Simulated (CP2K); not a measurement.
# CH4GeNP (SMILES N#[C][GeH2][PH2]): a first try and a second

Wanted: a single-point energy of CH4GeNP, GFN2-xTB.

The calculation is run with CP2K 2026.2.

## 1. Starting point

CH4GeNP has 8 atoms, charge 0, and is taken as a singlet. SMILES: `N#[C][GeH2][PH2]`. Geometry: a GFN2-xTB relaxation, a rough one for these elements and not checked as a minimum. This is one conformer, not always the lowest.

Bond lengths: N1–C2 1.145 Å, C2–Ge3 1.917 Å, Ge3–P4 2.294 Å, Ge3–H5 1.512 Å, Ge3–H6 1.507 Å, P4–H7 1.391 Å, P4–H8 1.392 Å. Angles: N1–C2–Ge3 179.3°, C2–Ge3–P4 109.4°, C2–Ge3–H5 103.6°, C2–Ge3–H6 104.0°, P4–Ge3–H5 118.7°, P4–Ge3–H6 112.9°, Ge3–P4–H7 92.3°, Ge3–P4–H8 92.7°, H5–Ge3–H6 106.9°, H7–P4–H8 92.5°.

## 2. Try one

File run.inp:

```
&global
 project run
 run_type ENERGY
 print_level MEDIUM
&end

&force_eval
 method QS
 &dft
  charge 1
  &qs
   method XTB
   eps_default 1.0E-10
   &xtb
    gfn_type TBLITE
    &tblite
     method GFN2
    &end
    check_atomic_charges F
   &end
  &end
  &poisson
   periodic NONE
   poisson_solver ANALYTIC
  &end
  &scf
   scf_guess ATOMIC
   eps_scf 1.0E-07
   max_scf 150
   added_mos 8
   &diagonalization
    algorithm STANDARD
   &end
   &mixing
    method DIRECT_P_MIXING
    alpha 0.4
   &end
   &smear ON
    method FERMI_DIRAC
    electronic_temperature [K] 300
   &end
  &end
  &print
   &moments
    periodic F
    reference COM
    max_moment 1
   &end
   &mo ON
    energies T
    occupation_numbers T
    ndigits 6
    &each
     qs_scf 0
    &end
    add_last NUMERIC
   &end
   &hirshfeld OFF
   &end
  &end
 &end
 &subsys
  &cell
   abc 19.6 19.6 19.9
   periodic NONE
  &end
  &coord
   UNIT bohr
   N      3.3388059    -1.5040141     4.3097094
   C      2.2671611    -0.5188243     2.7096216
   Ge     0.4633986     1.0939814     0.0134926
   P     -3.1378524    -1.1553219    -0.8603923
   H      2.4332680     1.3806150    -2.0352917
   H     -0.0777811     3.7047136     1.0132711
   H     -3.4965791     0.1000610    -3.1421988
   H     -1.7904210    -3.1012295    -2.0082120
  &end
  &topology
   &center_coordinates
   &end
  &end
 &end
&end
```

Command:

```console
$ OMP_NUM_THREADS=1 cp2k.psmp -i run.inp -o run.out
```

The log of the run:

```text
CP2K| version string:                                       CP2K version 2026.2
[...]
 GLOBAL| Method name                                                        CP2K
[...]
 GLOBAL| Run type                                                         ENERGY
[...]
                             - Atoms:                                          8
[...]
                             - Spherical basis functions:                     30
[...]
 Number of electrons:                                                         21
[...]
  *** SCF run converged in    30 steps ***
[...]
  Fermi energy:                                                -0.61759887086549
[...]
 TB_DIPOLE| Moment [Debye]         -3.45081676      -0.99230607      -3.28144535
 TB_DIPOLE| Derivative [a.u.]       0.00000000       0.00000000       0.00000000
[...]
 ENERGY| Total FORCE_EVAL ( QS ) energy [hartree]            -10.975562569176814
[...]
```

Wall time 0.48 s (1 thread of Arm Neoverse N1, shared host); peak memory 0.14 GiB.

## 3. Diagnosis

The run finished; that doesn't make the result usable.

What is wrong: the electron count doesn't fit the spin or reference typed: an even count needs an odd multiplicity, an odd count an even one. To mend it: charge 0 in place of 1. 

## 4. The mended input

File calc.inp:

```
&GLOBAL
 PROJECT calc
 RUN_TYPE ENERGY
 PRINT_LEVEL MEDIUM
&END GLOBAL

&FORCE_EVAL
 METHOD QUICKSTEP
 &DFT
  CHARGE 0
  MULTIPLICITY 1
  &QS
   METHOD XTB
   EPS_DEFAULT 1.0E-10
   &XTB
    GFN_TYPE TBLITE
    &TBLITE
     METHOD GFN2
    &END TBLITE
    CHECK_ATOMIC_CHARGES F
   &END XTB
  &END QS
  &POISSON
   PERIODIC NONE
   POISSON_SOLVER ANALYTIC
  &END POISSON
  &SCF
   SCF_GUESS ATOMIC
   EPS_SCF 1.0E-07
   MAX_SCF 150
   ADDED_MOS 8
   &DIAGONALIZATION
    ALGORITHM STANDARD
   &END DIAGONALIZATION
   &MIXING
    METHOD DIRECT_P_MIXING
    ALPHA 0.4
   &END MIXING
   &SMEAR ON
    METHOD FERMI_DIRAC
    ELECTRONIC_TEMPERATURE [K] 300
   &END SMEAR
  &END SCF
  &PRINT
   &MOMENTS
    PERIODIC F
    REFERENCE COM
    MAX_MOMENT 1
   &END MOMENTS
   &MO ON
    ENERGIES T
    OCCUPATION_NUMBERS T
    NDIGITS 6
    &EACH
     QS_SCF 0
    &END EACH
    ADD_LAST NUMERIC
   &END MO
   &HIRSHFELD OFF
   &END HIRSHFELD
  &END PRINT
 &END DFT
 &SUBSYS
  &CELL
   ABC [angstrom] 19.6 19.6 19.9
   PERIODIC NONE
  &END CELL
  &COORD
   UNIT bohr
   N      3.3388059    -1.5040141     4.3097094
   C      2.2671611    -0.5188243     2.7096216
   Ge     0.4633986     1.0939814     0.0134926
   P     -3.1378524    -1.1553219    -0.8603923
   H      2.4332680     1.3806150    -2.0352917
   H     -0.0777811     3.7047136     1.0132711
   H     -3.4965791     0.1000610    -3.1421988
   H     -1.7904210    -3.1012295    -2.0082120
  &END COORD
  &TOPOLOGY
   &CENTER_COORDINATES
   &END CENTER_COORDINATES
  &END TOPOLOGY
 &END SUBSYS
&END FORCE_EVAL
```

Command:

```console
$ OMP_NUM_THREADS=1 cp2k.psmp -i calc.inp > calc.out 2>&1
```

The log of the run:

```text
CP2K| version string:                                       CP2K version 2026.2
[...]
 GLOBAL| Method name                                                        CP2K
[...]
 GLOBAL| Run type                                                         ENERGY
[...]
                             - Atoms:                                          8
[...]
                             - Spherical basis functions:                     30
[...]
 Number of electrons:                                                         22
[...]
  *** SCF run converged in    18 steps ***
[...]
  Fermi energy:                                                -0.27723973077531
[...]
 TB_DIPOLE| Moment [Debye]         -1.58488101       0.57554615      -2.44836765
 TB_DIPOLE| Derivative [a.u.]       0.00000000       0.00000000       0.00000000
[...]
 ENERGY| Total FORCE_EVAL ( QS ) energy [hartree]            -11.489990559731025
[...]
```

It took 0.47 s on 1 thread of Arm Neoverse N1, shared host; peak memory 0.14 GiB.

## 5. Outcome

At GFN2-xTB:

| quantity | value |
| --- | --- |
| total energy | -11.48999 Eh |
| dipole moment (from atomic charges alone) | 2.97 D |
| HOMO energy | -11.26 eV |
| LUMO energy | -6.65 eV |
| HOMO–LUMO gap | 4.61 eV |
